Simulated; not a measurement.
C2H7PSi2, SMILES C#C[SiH2][SiH2]P, a rigid torsion scan

Run with an electronic-structure code, Python API.

Script `torsion_c2h7psi2.py`:
```python
"""Energy of C2H7PSi2 as one group turns about a bond."""

import logging
import sys

import dft as az
from ase import Atoms

logging.basicConfig(stream=sys.stdout, format="%(levelname)s %(message)s")
log = logging.getLogger("calc")
log.setLevel(logging.INFO)

atoms = Atoms(["C", "C", "Si", "Si", "P", "H", "H", "H", "H", "H", "H", "H"], positions=[
    (2.3502, 1.6784, 0.0713),
    (1.7747, 0.6259, 0.1294),
    (0.8811, -1.0173, 0.2165),
    (-1.3622, -0.6627, 0.6303),
    (-2.2857, 0.6556, -0.9097),
    (2.8649, 2.6109, 0.0194),
    (1.4761, -1.8651, 1.2853),
    (1.042, -1.7381, -1.0759),
    (-2.1073, -1.9503, 0.6185),
    (-1.5659, -0.0146, 1.9537),
    (-1.7638, 0.0028, -2.0508),
    (-1.3042, 1.6746, -0.8879),
])

# start the scan from a relaxed geometry
first = (
    az.Crystal.molecule_from_ase(atoms).calculation()
    .basis(gaussian="6-31G*")
    .functional("CAM-B3LYP")
    .relax(force_tolerance=0.02, max_steps=80)
)
atoms.positions = first.run(threads=1, backend="cpu").report["positions_ang"]

start = atoms.get_dihedral(1, 2, 3, 4)
energies = {}
for turn in range(0, 360, 30):
    turned = atoms.copy()
    turned.set_dihedral(1, 2, 3, 4, start + turn, indices=[3, 4, 8, 9, 10, 11])
    calc = (
        az.Crystal.molecule_from_ase(turned).calculation()
        .basis(gaussian="6-31G*")
        .functional("CAM-B3LYP")
    )
    energies[round((start + turn) % 360)] = calc.run(threads=1, backend="cpu").report["free_energy_ev"]
floor = min(energies.values())
log.info("dihedral C1-Si2-Si3-P4 (deg)   E - E(min) (eV)")
for angle, e in sorted(energies.items()):
    log.info(f"{angle:8d} {(e - floor):14.3f}  " + "#" * int(30 * (e - floor) / max(max(energies.values()) - floor, 1e-9)))
```

`python torsion_c2h7psi2.py` gives:
```text
INFO dihedral C1-Si2-Si3-P4 (deg)   E - E(min) (eV)
INFO       26          0.027  ############
INFO       56          0.000
INFO       86          0.028  #############
INFO      116          0.061  #############################
INFO      146          0.038  ##################
INFO      176          0.006  ###
INFO      206          0.029  #############
INFO      236          0.062  ##############################
INFO      266          0.040  ###################
INFO      296          0.004  ##
INFO      326          0.020  #########
INFO      356          0.051  ########################
```

The settings weren't tested for convergence. The scan is rigid and the energies are electronic, in a modest basis. With rigid groups the curve can differ much from the relaxed path, the start wasn't checked as a minimum of this torsion, and equivalent turns needn't return to the same energy. Wall time of the script: 100 s on 1 thread of Arm Neoverse V1 (shared host), peak memory 0.35 GiB.
